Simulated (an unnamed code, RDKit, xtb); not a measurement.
# C3H11FGeSi: ranking a sample of isomers

Which of a sample of isomers of C3H11FGeSi is the most stable in the gas at 298.15 K, and what are its properties? The sample is small against all isomers, and the most stable one of this formula need not be in it.

Plan: many cheap relaxations first (GFN2-xTB), then density-functional screening, relaxation at PBE0-D3(BJ)/def2-SVP, vibrations (at GFN2-xTB) and a final energy. The numbers are computed, not measured.

## 1. Drawing up candidates

Isomers were taken from a list of plausible structures; this is a sample, not all of them. That gives 5 candidates.

| label | SMILES | spin |
| --- | --- | --- |
| c202 | C[CH2][Ge@H]([F])[CH2][SiH3] | singlet |
| c421 | CCC[SiH2][GeH2][F] | singlet |
| c447 | C[CH2][GeH2][C@H](F)[SiH3] | singlet |
| c582 | C[C@@H]([SiH3])[Ge@H]([CH3])[F] | singlet |
| c779 | CC[SiH2][C@H](F)[GeH3] | singlet |

Candidates are built by distance geometry, with a force field where one applies, in up to four conformers (letters a to d).

## 2. Cheap relaxation of all starts

All 18 starts are relaxed the same way. One of them, c202b (taken from a list of plausible isomers, embedded by distance geometry and UFF), in full:

start.xyz reads:

```xyz
17
c202b
C      2.114631     1.474713    -0.252261
C      1.406231     0.276321     0.371351
C      0.193953    -2.580487    -0.130673
F     -0.187701    -0.367317    -2.096445
Ge     0.935652    -1.055689    -0.965195
Si    -1.412015    -2.183768     0.684649
H      1.442036     1.945893    -1.044819
H      2.359469     2.199977     0.487647
H      3.077066     1.141234    -0.754647
H      0.469438     0.607775     0.865130
H      2.070769    -0.162379     1.114152
H      2.244755    -1.445156    -1.744619
H      0.002152    -3.411338    -0.922859
H      0.872860    -3.016449     0.577148
H     -2.026971    -3.426698     1.278847
H     -2.327519    -1.604158    -0.291462
H     -1.186356    -1.218983     1.698745
```

Run with:

```
$ xtb start.xyz --gfn 2 --opt
```

What it wrote, shortened:

```text
* xtb version 6.7.1
[...]
          :  # basis functions                  47          :
[...]
          :  # electrons                        38          :
[...]
          :  Hamiltonian                  GFN2-xTB          :
[...]
          :  net charge                          0          :
          :  unpaired electrons                  0          :
[...]
   *** convergence criteria satisfied after 13 iterations ***
[...]
   *** GEOMETRY OPTIMIZATION CONVERGED AFTER 21 ITERATIONS ***
[...]
   *** convergence criteria satisfied after 3 iterations ***
[...]
         ::                     SUMMARY                     ::
         :::::::::::::::::::::::::::::::::::::::::::::::::::::
         :: total energy             -20.453614964519 Eh    ::
         :: gradient norm              0.000530761735 Eh/a0 ::
         :: HOMO-LUMO gap              5.800307006256 eV    ::
         ::.................................................::
         :: SCC energy               -20.644345572599 Eh    ::
         :: -> isotropic ES            0.025496373955 Eh    ::
         :: -> anisotropic ES          0.004509775701 Eh    ::
         :: -> anisotropic XC          0.006851589380 Eh    ::
         :: -> dispersion             -0.011188292327 Eh    ::
         :: repulsion energy           0.190730608080 Eh    ::
         :: add. restraining           0.000000000000 Eh    ::
         :: total charge              -0.000000000000 e     ::
         :::::::::::::::::::::::::::::::::::::::::::::::::::::
[...]
        19        2.0000           -0.4032449             -10.9729 (HOMO)
        20                         -0.1900875              -5.1725 (LUMO)
[...]
     #   Z          covCN         q      C6AA      α(0)
     1   6          3.767    -0.098    22.416     6.748
     2   6          3.707    -0.095    22.466     6.775
     3   6          3.608    -0.200    25.064     7.232
     4   9          0.714    -0.314    12.490     4.173
     5  32          3.495     0.262   168.880    23.459
     6  14          3.694     0.459    98.209    18.982
     7   1          0.925     0.051     2.312     2.378
     8   1          0.925     0.037     2.490     2.468
     9   1          0.925     0.038     2.482     2.464
    10   1          0.924     0.046     2.368     2.406
    11   1          0.925     0.031     2.568     2.506
    12   1          0.930    -0.017     3.371     2.871
    13   1          0.925     0.041     2.437     2.441
    14   1          0.925     0.030     2.593     2.518
[...]
     #   Z sym  total        # sym  WBO       # sym  WBO       # sym  WBO
 ---------------------------------------------------------------------------
     1   6      3.995 --     2      1.024     9      0.983     7      0.983
                             8      0.983
     2   6      3.994 --     1      1.024    11      0.970    10      0.961
                             5      0.828
     3   6      3.966 --    14      0.969    13      0.962     5      0.874
                             6      0.874
     4   9      1.161 --     5      1.048
     5  32      3.700 --     4      1.048     3      0.874     2      0.828
                            12      0.793
     6  14      3.593 --    16      0.898    17      0.895    15      0.893
                             3      0.874
     7   1      0.997 --     1      0.983
     8   1      0.994 --     1      0.983
[...]
molecular dipole:
                 x           y           z       tot (Debye)
 q only:        0.155      -0.333       0.981
   full:        0.516      -0.312       1.045       3.066
molecular quadrupole (traceless):
[...]
          | TOTAL ENERGY              -20.453614964519 Eh   |
          | GRADIENT NORM               0.000530761735 Eh/α |
          | HOMO-LUMO GAP               5.800307006256 eV   |
           -------------------------------------------------
[...]
```

## 3. What the search left

18 of the 18 relaxations converged. 18 distinct structures remain:

| label | start | SMILES after | spin | energy (kcal/mol) |
| --- | --- | --- | --- | --- |
| c421c | drawn | CCC[SiH2][GeH2][F] | singlet | 0.0 |
| c421a | drawn | CCC[SiH2][GeH2][F] | singlet | 0.4 |
| c421d | drawn | CCC[SiH2][GeH2][F] | singlet | 0.7 |
| c421b | drawn | CCC[SiH2][GeH2][F] | singlet | 1.0 |
| c202b | drawn | C[CH2][Ge@H]([F])[CH2][SiH3] | singlet | 11.8 |
| c202a | drawn | C[CH2][Ge@H]([F])[CH2][SiH3] | singlet | 12.0 |
| c582a | drawn | C[C@@H]([SiH3])[Ge@H]([CH3])[F] | singlet | 12.0 |
| c202c | drawn | C[CH2][Ge@H]([F])[CH2][SiH3] | singlet | 12.2 |
| c202d | drawn | C[CH2][Ge@H]([F])[CH2][SiH3] | singlet | 12.2 |
| c582b | drawn | C[C@@H]([SiH3])[Ge@H]([CH3])[F] | singlet | 12.4 |
| c447a | drawn | C[CH2][GeH2][C@H](F)[SiH3] | singlet | 49.3 |
| c447b | drawn | C[CH2][GeH2][C@H](F)[SiH3] | singlet | 49.3 |
| c447c | drawn | C[CH2][GeH2][C@H](F)[SiH3] | singlet | 49.6 |
| c447d | drawn | C[CH2][GeH2][C@H](F)[SiH3] | singlet | 49.8 |
| c779b | drawn | CC[SiH2][C@H](F)[GeH3] | singlet | 50.3 |
| c779a | drawn | CC[SiH2][C@H](F)[GeH3] | singlet | 50.4 |
| c779c | drawn | CC[SiH2][C@H](F)[GeH3] | singlet | 50.9 |
| c779d | drawn | CC[SiH2][C@H](F)[GeH3] | singlet | 51.6 |

## 4. Screening with a density functional

A choice of the minima (the low ones first, few conformers of a pattern, up to a cap) and the lowest that fell apart get a single point at r2SCAN-D4/def2-SVP on the tight-binding geometry, and one at HF/STO-3G for comparison. The lowest singlets are also tried as triplets at the same geometry (label ending in t). Within 30 kcal/mol but not screened, among others: c421d, c421b, c202c, c202d. The first, c421c:

input.yaml reads:

```yaml
crystal:
  periodic: [false, false, false]
  atoms:
    - {symbol: C, position_ang: [-2.408659, -1.042392, 0.141448]}
    - {symbol: C, position_ang: [-1.976820, 0.396057, -0.105305]}
    - {symbol: C, position_ang: [-0.469772, 0.524637, -0.323306]}
    - {symbol: F, position_ang: [-0.970211, 2.484774, 2.867851]}
    - {symbol: Ge, position_ang: [-0.478069, 0.802001, 3.158129]}
    - {symbol: Si, position_ang: [0.571950, 0.020308, 1.189477]}
    - {symbol: H, position_ang: [-3.491345, -1.106033, 0.225429]}
    - {symbol: H, position_ang: [-1.972132, -1.422408, 1.064714]}
    - {symbol: H, position_ang: [-2.089516, -1.682210, -0.678794]}
    - {symbol: H, position_ang: [-2.501003, 0.780608, -0.984402]}
    - {symbol: H, position_ang: [-2.271588, 1.015872, 0.747647]}
    - {symbol: H, position_ang: [-0.242922, 1.566111, -0.563231]}
    - {symbol: H, position_ang: [-0.177143, -0.066476, -1.193031]}
    - {symbol: H, position_ang: [1.917253, 0.598952, 1.090836]}
    - {symbol: H, position_ang: [0.718199, -1.434978, 1.308210]}
    - {symbol: H, position_ang: [0.308230, 1.025059, 4.443377]}
    - {symbol: H, position_ang: [-1.823873, 0.265955, 3.632964]}
basis:
  gaussian:
    orbitals: def2-SVP
hamiltonian:
  xc: r2scan
  dispersion: d4
scf:
  lower_state_search: off
```

Run with:

```
$ dft run input.yaml --threads 4 --pin off --max-ram 7830MiB --events-out events.jsonl --progress --plain --runs-dir runs
```

What it wrote, shortened:

```text
Warning: RAYON_NUM_THREADS=4 ignored (pool sized by the plan → 4); use --threads N
Functional definition: r2SCAN
  name "r2SCAN"
[...]
1807 factors; their error is unknown
[...]
mean field -70386.01316142 eV, -2586.6382743291 hartree, gradient 5.6e-6 eV, S^2 0.000000; 0 other end points of the search recorded, 0 dependent functions left out
reference -70386.01317395 eV, -2586.6382747893 hartree; 42, 42 occupied and 119, 119 virtual orbitals, 1807 factors
Total energy: -70386.12111992 eV, -2586.6422417304 hartree
Checks for a lower state left out: stability, starts, cluster_reference, orbital_swaps, neighbouring_geometries, increment
```

Wall time 2.5 s (4 threads of Arm Neoverse V1, shared host); peak memory 0.23 GiB.

Relative energies in kcal/mol, each column from its lowest structure that stays in one piece:

| label | SMILES | spin | GFN2-xTB | HF/STO-3G | r2SCAN-D4/def2-SVP |
| --- | --- | --- | --- | --- | --- |
| c202a | C[CH2][Ge@H]([F])[CH2][SiH3] | singlet | 12.0 | 0.0 | 0.0 |
| c202b | C[CH2][Ge@H]([F])[CH2][SiH3] | singlet | 11.8 | 0.6 | 0.2 |
| c582b | C[C@@H]([SiH3])[Ge@H]([CH3])[F] | singlet | 12.4 | 2.0 | 0.9 |
| c582a | C[C@@H]([SiH3])[Ge@H]([CH3])[F] | singlet | 12.0 | 2.1 | 1.5 |
| c421c | CCC[SiH2][GeH2][F] | singlet | 0.0 | 2.8 | 5.3 |
| c421a | CCC[SiH2][GeH2][F] | singlet | 0.4 | 1.7 | 5.3 |
| c582bt | C[C@@H]([SiH3])[Ge@H]([CH3])[F] | triplet | – | – | 148.2 |
| c202at | C[CH2][Ge@H]([F])[CH2][SiH3] | triplet | – | – | 152.2 |

Measured from c202a, GFN2-xTB misplaces c421c by 17 kcal/mol against r2SCAN-D4/def2-SVP, so minima dropped on its energies alone could hide the lowest isomer.

## 5. Relaxing the best candidates

3 candidates are relaxed at PBE0-D3(BJ)/def2-SVP (chosen among the lowest in one piece, one conformer a pattern). The first, c202a:

input.yaml reads:

```yaml
crystal:
  periodic: [false, false, false]
  atoms:
    - {symbol: C, position_ang: [2.828917, -0.552490, 2.024564]}
    - {symbol: C, position_ang: [1.452151, 0.095972, 2.079226]}
    - {symbol: C, position_ang: [0.719967, -1.295237, -0.926149]}
    - {symbol: F, position_ang: [-0.140130, -2.400805, 1.702367]}
    - {symbol: Ge, position_ang: [0.134711, -0.830129, 0.905089]}
    - {symbol: Si, position_ang: [1.188558, 0.223119, -1.963937]}
    - {symbol: H, position_ang: [3.517749, -0.056790, 2.706811]}
    - {symbol: H, position_ang: [2.761933, -1.602153, 2.306806]}
    - {symbol: H, position_ang: [3.243518, -0.494838, 1.018686]}
    - {symbol: H, position_ang: [1.515684, 1.142005, 1.778531]}
    - {symbol: H, position_ang: [1.070472, 0.074201, 3.101127]}
    - {symbol: H, position_ang: [-1.274281, -0.255716, 0.983584]}
    - {symbol: H, position_ang: [1.569857, -1.972248, -0.843948]}
    - {symbol: H, position_ang: [-0.082363, -1.850025, -1.410820]}
    - {symbol: H, position_ang: [2.342146, 0.896598, -1.358480]}
    - {symbol: H, position_ang: [1.535273, -0.233560, -3.311099]}
    - {symbol: H, position_ang: [0.058951, 1.154227, -2.017170]}
basis:
  gaussian:
    orbitals: def2-SVP
hamiltonian:
  xc: {name: PBE0}
  dispersion: d3bj
scf:
  lower_state_search: off
relax:
  f_tol: 0.006
```

Run with:

```
$ dft run input.yaml --threads 4 --pin off --max-ram 7830MiB --events-out events.jsonl --progress --plain --runs-dir runs
```

What it wrote, shortened:

```text
Warning: RAYON_NUM_THREADS=4 ignored (pool sized by the plan → 4); use --threads N
[...]
Functional definition: PBE0
  name "PBE0"
[...]
1739 factors; integrals over basis functions are off by at most 4.8e-4 eV
[...]
mean field -70373.29084973 eV, -2586.1707379977 hartree, gradient 3.0e-6 eV, S^2 0.000000; 0 other end points of the search recorded, 0 dependent functions left out
[...]
reference -70373.29088422 eV, -2586.1707392652 hartree; 42, 42 occupied and 119, 119 virtual orbitals, 1739 factors
relax step   1: F+E_penalty+E_count = -70373.65439605 eV  Δ(F+E_penalty+E_count) = +0.000e0 eV  max|allowed force component| = 1.010e0 eV/Å  Δτ_max = 0.0000 Å  (16 SCF iters, accepted)
[...]
relax step   3: F+E_penalty+E_count = -70373.79577165 eV  Δ(F+E_penalty+E_count) = -2.662e-2 eV  max|allowed force component| = 3.041e-1 eV/Å  Δτ_max = 0.0327 Å  (20 SCF iters, accepted)
[...]
Atom 8 at     3.229030    -0.648196     0.974972 Å, force    -0.002561     0.001166     0.003435 eV/Å
Atom 9 at     1.489970     1.111799     1.559360 Å, force     0.000607    -0.001737     0.000746 eV/Å
Atom 10 at     1.034257     0.197687     2.999496 Å, force     0.000541     0.000591    -0.003639 eV/Å
Atom 11 at    -1.294294    -0.279186     0.972469 Å, force     0.001405     0.000225     0.000373 eV/Å
Atom 12 at     1.573262    -1.966573    -0.798244 Å, force    -0.000361    -0.000293     0.000455 eV/Å
Atom 13 at    -0.093720    -1.824784    -1.388841 Å, force     0.001116     0.001147    -0.000120 eV/Å
Atom 14 at     2.373870     0.912121    -1.241869 Å, force     0.000279    -0.002428    -0.002288 eV/Å
Atom 15 at     1.571278    -0.148540    -3.272731 Å, force     0.001391     0.000797     0.002069 eV/Å
Atom 16 at     0.072523     1.207729    -1.929201 Å, force     0.001859     0.000871     0.000899 eV/Å
Dipole moment:     0.163113     0.289368    -0.140854 e Å
Checks for a lower state left out: stability, starts, cluster_reference, orbital_swaps, neighbouring_geometries, increment
```

Run time: 37 s. Hardware: 4 threads of Arm Neoverse V1, shared host; peak memory 0.47 GiB.

Energy change by step (eV): 0.0000, -0.1148, -0.1414, -0.1445, -0.1271, -0.1465, -0.1468, -0.1469, -0.1470, -0.1470, -0.1471.

After the run. Bond lengths: C1–C2 1.524 Å, C2–Ge5 1.945 Å, C3–Ge5 1.945 Å, F4–Ge5 1.756 Å, C3–Si6 1.880 Å, C1–H7 1.101 Å, C1–H8 1.101 Å, C1–H9 1.102 Å, C2–H10 1.104 Å, C2–H11 1.102 Å, Ge5–H12 1.541 Å, C3–H13 1.103 Å, C3–H14 1.102 Å, Si6–H15 1.496 Å, Si6–H16 1.495 Å, Si6–H17 1.496 Å. Some angles: C1–C2–Ge5 112.8°, C2–Ge5–C3 112.8°, C2–Ge5–F4 105.8°, C3–Ge5–F4 105.8°, Ge5–C3–Si6 114.9°, C1–C2–H10 111.3°, C1–C2–H11 111.1°, Ge5–C2–H10 107.7°, Ge5–C2–H11 107.3°, C2–C1–H7 111.5°.

## 6. Ranking at PBE0-D3(BJ)/def2-SVP

| label | spin | r2SCAN-D4/def2-SVP (kcal/mol) | PBE0-D3(BJ)/def2-SVP, relaxed (kcal/mol) | time |
| --- | --- | --- | --- | --- |
| c202a | singlet | 0.0 | 0.0 | 37 s |
| c582b | singlet | 0.9 | 1.1 | 50 s |
| c421c | singlet | 5.3 | 3.3 | 53 s |

c202a: Bond lengths: C1–C2 1.524 Å, C2–Ge5 1.945 Å, C3–Ge5 1.945 Å, F4–Ge5 1.756 Å, C3–Si6 1.880 Å, C1–H7 1.101 Å, C1–H8 1.101 Å, C1–H9 1.102 Å, C2–H10 1.104 Å, C2–H11 1.102 Å, Ge5–H12 1.541 Å, C3–H13 1.103 Å, C3–H14 1.102 Å, Si6–H15 1.496 Å, Si6–H16 1.495 Å, Si6–H17 1.496 Å. Some angles: C1–C2–Ge5 112.8°, C2–Ge5–C3 112.8°, C2–Ge5–F4 105.8°, C3–Ge5–F4 105.8°, Ge5–C3–Si6 114.9°, C1–C2–H10 111.3°, C1–C2–H11 111.1°, Ge5–C2–H10 107.7°, Ge5–C2–H11 107.3°, C2–C1–H7 111.5°.

c582b: Bond lengths: C1–C2 1.534 Å, C2–Ge5 1.952 Å, C3–Ge5 1.937 Å, F4–Ge5 1.757 Å, C2–Si6 1.886 Å, C1–H7 1.101 Å, C1–H8 1.102 Å, C1–H9 1.102 Å, C2–H10 1.106 Å, Si6–H11 1.497 Å, Si6–H12 1.497 Å, Si6–H13 1.496 Å, Ge5–H14 1.542 Å, C3–H15 1.100 Å, C3–H16 1.100 Å, C3–H17 1.099 Å. Some angles: C1–C2–Ge5 110.7°, C1–C2–Si6 112.6°, Ge5–C2–Si6 112.2°, C2–Ge5–C3 113.9°, C2–Ge5–F4 104.7°, C3–Ge5–F4 106.7°, C1–C2–H10 110.0°, Ge5–C2–H10 104.6°, Si6–C2–H10 106.3°, C2–C1–H7 111.2°.

c421c: Bond lengths: C1–C2 1.521 Å, C2–C3 1.530 Å, F4–Ge5 1.762 Å, C3–Si6 1.892 Å, Ge5–Si6 2.394 Å, C1–H7 1.100 Å, C1–H8 1.103 Å, C1–H9 1.102 Å, C2–H10 1.103 Å, C2–H11 1.103 Å, C3–H12 1.103 Å, C3–H13 1.105 Å, Si6–H14 1.496 Å, Si6–H15 1.497 Å, Ge5–H16 1.542 Å, Ge5–H17 1.543 Å. Some angles: C1–C2–C3 114.1°, C2–C3–Si6 115.7°, F4–Ge5–Si6 105.6°, C3–Si6–Ge5 109.0°, C1–C2–H10 109.3°, C1–C2–H11 109.9°, C3–C2–H10 108.8°, C3–C2–H11 108.6°, C2–C1–H7 111.3°, C2–C1–H8 111.8°.

## 7. Are they minima? Harmonic frequencies

The lowest few in one piece go on as finalists. In this search the thermal terms come from GFN2-xTB at its own nearest minimum. The first, c202a:

start.xyz reads:

```xyz
17
c202a
C      2.801112    -0.579267     1.987892
C      1.432592     0.091864     1.977226
C      0.711790    -1.281645    -0.868192
F     -0.037681    -2.458830     1.735869
Ge     0.116029    -0.899017     0.943475
Si     1.202636     0.228543    -1.874199
H      3.520414    -0.019947     2.606256
H      2.740045    -1.601627     2.391450
H      3.229030    -0.648196     0.974972
H      1.489970     1.111799     1.559360
H      1.034257     0.197687     2.999496
H     -1.294294    -0.279186     0.972469
H      1.573262    -1.966573    -0.798244
H     -0.093720    -1.824784    -1.388841
H      2.373870     0.912121    -1.241869
H      1.571278    -0.148540    -3.272731
H      0.072523     1.207729    -1.929201
```

Run with:

```
$ xtb start.xyz --gfn 2 --ohess tight
```

What it wrote, shortened:

```text
* xtb version 6.7.1
[...]
          :  # basis functions                  47          :
[...]
          :  # electrons                        38          :
[...]
          :  Hamiltonian                  GFN2-xTB          :
[...]
          :  net charge                          0          :
          :  unpaired electrons                  0          :
[...]
   *** convergence criteria satisfied after 13 iterations ***
[...]
   *** GEOMETRY OPTIMIZATION CONVERGED AFTER 18 ITERATIONS ***
[...]
   *** convergence criteria satisfied after 3 iterations ***
[...]
         ::                     SUMMARY                     ::
         :::::::::::::::::::::::::::::::::::::::::::::::::::::
         :: total energy             -20.453323845936 Eh    ::
         :: gradient norm              0.000163044498 Eh/a0 ::
         :: HOMO-LUMO gap              5.741017087092 eV    ::
         ::.................................................::
         :: SCC energy               -20.644685697735 Eh    ::
         :: -> isotropic ES            0.025405277469 Eh    ::
         :: -> anisotropic ES          0.004422486837 Eh    ::
         :: -> anisotropic XC          0.007148358542 Eh    ::
         :: -> dispersion             -0.011544974665 Eh    ::
         :: repulsion energy           0.191361851799 Eh    ::
         :: add. restraining           0.000000000000 Eh    ::
         :: total charge               0.000000000000 e     ::
         :::::::::::::::::::::::::::::::::::::::::::::::::::::
[...]
        19        2.0000           -0.4038714             -10.9899 (HOMO)
        20                         -0.1928930              -5.2489 (LUMO)
[...]
molecular dipole:
                 x           y           z       tot (Debye)
 q only:        0.492       1.007      -0.760
   full:        0.588       0.997      -0.614       3.330
molecular quadrupole (traceless):
[...]
          | TOTAL ENERGY              -20.453323845936 Eh   |
          | TOTAL ENTHALPY            -20.318480588816 Eh   |
          | TOTAL FREE ENERGY         -20.367594664329 Eh   |
          | GRADIENT NORM               0.000163015230 Eh/α |
[...]
```

## 8. Thermal terms of the finalists

As xtb prints them, at 298.15 K, with its own treatment of low modes:

| label | SMILES | spin | lowest mode (cm⁻¹) | zero-point (kcal/mol) | G − E (kcal/mol) |
| --- | --- | --- | --- | --- | --- |
| c202a | C[CH2][Ge@H]([F])[CH2][SiH3] | singlet | 42 | 77.1 | 53.8 |
| c582b | C[C@@H]([SiH3])[Ge@H]([CH3])[F] | singlet | 29 | 76.7 | 53.5 |
| c421c | CCC[SiH2][GeH2][F] | singlet | 32 | 78.4 | 55.6 |

(Continued in part 2 of 2.)
